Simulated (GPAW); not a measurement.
The system is GdO.

```
Gd O
1.0
     2.80181    0.00000    0.00000
     0.00000    2.80181    0.00000
     0.00000    0.00000    2.80181
Gd O
1 1
Direct
  0.00000 0.00000 0.00000
  0.50000 0.50000 0.50000
```

The cell comes from a database or a generator and needn't be the stable form of this composition.

Base run:

| Item | Value |
| --- | --- |
| Program | GPAW 26.7.0 |
| Functional | r2SCAN |
| Potentials or basis | GPAW PAW data sets (gpaw-data 1.2.1) |
| Cutoff | 600 eV |
| Basis | pw |
| k mesh | 7 × 7 × 7 |
| Occupations | gaussian, width 0.05 eV |
| Spin | collinear spin, ferromagnetic start |
| Starting moments | [7.0, 0.0] μB |
| Hubbard terms | Gd f U = 7 eV |

Its results: band gap on the k mesh none (metal or under the smearing width); pressure 46.5 GPa; net moment 7.27 μB per cell; site moments Gd +7.07; O -0.04 μB.

Question: The run is repeated on the same cell with these changes: start of the occupation matrix from atoms to random. What comes out?

Answer: Band gap on the k mesh none (metal or under the smearing width); pressure 47.1 GPa; net moment 7.33 μB per cell; site moments Gd +7.10; O -0.04 μB.

Caveats: the cutoff is short for stress and forces, so pressures can be off by a GPa or more; one-centre terms of the f shell are cut off; the pressure on the cell as given is tens of GPa; the PAW data sets were made with another functional, which shifts forces and pressure a little; spin-orbit coupling is left out, which moves the levels of the heavy elements; a cell with one magnetic atom can't hold antiferromagnetic order, which such compounds often take; the occupation matrix was held by a function in the script for the first cycles and then freed (some runs).

Time and hardware: of two timed runs behind this (inputs of 2 atoms), the shorter needed 61 s of wall time and the longer 17 min, on one thread of Intel Xeon at 2.5 GHz (Skylake/Cascade Lake) or Intel Xeon at 2.7 GHz. The hosts were shared with other jobs, which can slow a run.
